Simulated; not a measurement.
**Hg⁺ in [Xe] 4f14 5d8 6s1 5f2: an all-electron calculation**

Aim: the levels, the sizes of the orbitals and the parts of the energy of the mercury ion Hg+.

Program: a radial shooting solver on a logarithmic mesh, Libxc functionals. Level of theory: Dirac Kohn-Sham, PBEsol, spin-unpolarised, spherical densities, finite nucleus; open shells fill j = l - 1/2 first. These are calculated values, not measurements, unless marked.

### Step 1. Starting point

| Quantity | Value |
| --- | --- |
| element | mercury (Z = 80) |
| charge | +1 |
| electrons | 79 |
| configuration | [Xe] 4f14 5d8 6s1 5f2 |
| nuclear rms radius | 5.4648 fm |

In the logs a row gives level, spin channel, occupation and eigenvalue; Etot, Ekin, Encl (electron-nucleus), Eh (Hartree) and Exc are energies, all in hartree; err is the last residual, it the number of iterations.

### Step 2. The run

Settings of this run:

```text
Z 80
configuration [Xe] 4f14 5d8 6s1 5f2 6p0 7s0
relativity Dirac
functional pbe_sol,pbe_sol
spin unpolarised
j_filling energy
nucleus finite rms 5.4648 fm
c 137.035999084
```

The run is started by

```console
$ python run_ks.py task.json out
```

This one command runs every case of the session in turn.

Standard output:

```text
1s1/2   1   2.0000       -3050.03145541
2s1/2   1   2.0000        -541.03736450
2p1/2   1   2.0000        -519.35831191
2p3/2   1   4.0000        -447.82586719
3s1/2   1   2.0000        -129.16420719
3p1/2   1   2.0000        -119.35292571
3p3/2   1   4.0000        -103.51003378
3d3/2   1   4.0000         -87.18497392
3d5/2   1   6.0000         -83.78876359
4s1/2   1   2.0000         -29.19275271
4p1/2   1   2.0000         -24.97960729
4p3/2   1   4.0000         -21.15025063
4d3/2   1   4.0000         -14.24466904
4d5/2   1   6.0000         -13.53053085
4f5/2   1   6.0000          -4.63963745
4f7/2   1   8.0000          -4.48534108
5s1/2   1   2.0000          -5.34998413
5p1/2   1   2.0000          -3.94857812
5p3/2   1   4.0000          -3.26160982
5d3/2   1   4.0000          -1.33629571
5d5/2   1   4.0000          -1.25698514
6s1/2   1   1.0000          -0.94211580
5f5/2   1   2.0000          -0.11495495
5f7/2   1   0.0000          -0.11474779
6p1/2   1   0.0000          -0.63164619
6p3/2   1   0.0000          -0.54847040
7s1/2   1   0.0000          -0.27666480
Etot -19649.78376713894
Ekin 22650.88351012588
Encl -49487.122729456234
Eh 7553.549592514896
Exc -367.0941403234817
err 3.6817340505114717e-09
it 15
```

It took 0.25 s on 1 thread of Arm Neoverse N1, shared host; peak memory 0.24 GiB.

Residual by iteration: 1.4e+01, 5.7e+00, 1.0e+00, 9.5e-02, 2.9e-02, 3.4e-03, 9.6e-04, 1.1e-03, 1.2e-04, 3.5e-05, 2.2e-05, 3.7e-07, 1.3e-07, 3.7e-09, 3.7e-09.

### Step 3. Radial structure

From the orbitals of this run (lengths in bohr):

```csv
level,occupation,energy (eV),<r>,outermost maximum (interpolated),90 % within,nodes
1s1/2,2,-82996,0.01660,0.0102,0.0304,0
2s1/2,2,-14722.4,0.06928,0.0594,0.109,1
2p1/2,2,-14132.5,0.05693,0.0436,0.0950,0
2p3/2,4,-12186.0,0.06560,0.0511,0.107,0
3s1/2,2,-3514.7,0.1802,0.167,0.265,2
3p1/2,2,-3247.8,0.1705,0.156,0.257,1
3p3/2,4,-2816.7,0.1864,0.171,0.279,1
3d3/2,4,-2372.4,0.1621,0.133,0.252,0
3d5/2,6,-2280.0,0.1670,0.137,0.259,0
4s1/2,2,-794.38,0.3993,0.376,0.573,3
4p1/2,2,-679.73,0.4012,0.374,0.583,2
4p3/2,4,-575.53,0.4354,0.405,0.632,2
4d3/2,4,-387.62,0.4425,0.398,0.660,1
4d5/2,6,-368.18,0.4537,0.407,0.676,1
5s1/2,2,-145.58,0.8986,0.828,1.28,4
4f5/2,6,-126.25,0.4788,0.364,0.766,0
4f7/2,8,-122.05,0.4855,0.369,0.777,0
5p1/2,2,-107.45,0.9644,0.871,1.39,3
5p3/2,4,-88.753,1.056,0.949,1.53,3
5d3/2,4,-36.362,1.340,1.12,2.02,2
5d5/2,4,-34.204,1.383,1.15,2.08,2
6s1/2,1,-25.636,2.215,1.98,3.18,5
6p1/2,0,-17.188,2.605,2.28,3.80,4
6p3/2,0,-14.925,2.866,2.50,4.18,4
7s1/2,0,-7.528,5.222,4.85,7.36,6
5f5/2,2,-3.128,6.108,5.45,9.31,1
5f7/2,0,-3.122,6.125,5.46,9.33,1
```

Radial density 4πr²ρ:

```csv
r (bohr),4πr²ρ (e/bohr)
0.000626,5.569
0.00103,11.74
0.00169,23.69
0.00277,44.60
0.00455,75.10
0.00747,106.0
0.0122,116.0
0.0200,103.8
0.0328,121.0
0.0539,148.7
0.0885,117.7
0.145,139.6
0.239,80.29
0.392,90.47
0.644,35.06
1.06,18.62
1.72,5.466
2.83,0.7742
4.64,0.3323
7.63,0.2339
12.5,0.01774
```

Radial Coulomb (F) and exchange (G) integrals, eV:

```csv
integral,shells,value
F0,"5f5/2, 5f5/2",4.014
F2,"5f5/2, 5f5/2",2.023
F4,"5f5/2, 5f5/2",1.302
F6,"5f5/2, 5f5/2",0.947
F0,"5f5/2, 6s1/2",5.227
G3,"5f5/2, 6s1/2",0.670
F0,"5f5/2, 5d5/2",5.345
F2,"5f5/2, 5d5/2",0.801
F4,"5f5/2, 5d5/2",0.311
G1,"5f5/2, 5d5/2",0.428
```

X-ray form factor f at sin θ/λ (1/Å): 0.05: 77.17, 0.15: 71.20, 0.25: 63.91, 0.4: 53.42, 0.6: 42.84, 1: 29.08, 1.5: 19.32.

### Step 4. Results

| quantity | value |
| --- | --- |
| total energy | -19649.7838 hartree |
| exchange-correlation share of it | 1.87 % |
| −T/E | 1.1527 |
| highest occupied level | 5f5/2, -3.128 eV |
| most extended occupied level | 5f5/2, <r> = 6.11 bohr |
| radius at density 0.001 e/bohr³ | 5.21 bohr |
| maxima of the radial density | 5 |

**Reading.** The radial density shows 5 maxima for 6 occupied principal shells; where shells overlap, one shows as a shoulder or not at all. −T/E is 1.153: with relativity the kinetic term as defined here no longer equals −E. This is not the tabulated ground configuration, so its levels and sizes aren't those of the ground state, and no measured value stands beside it.
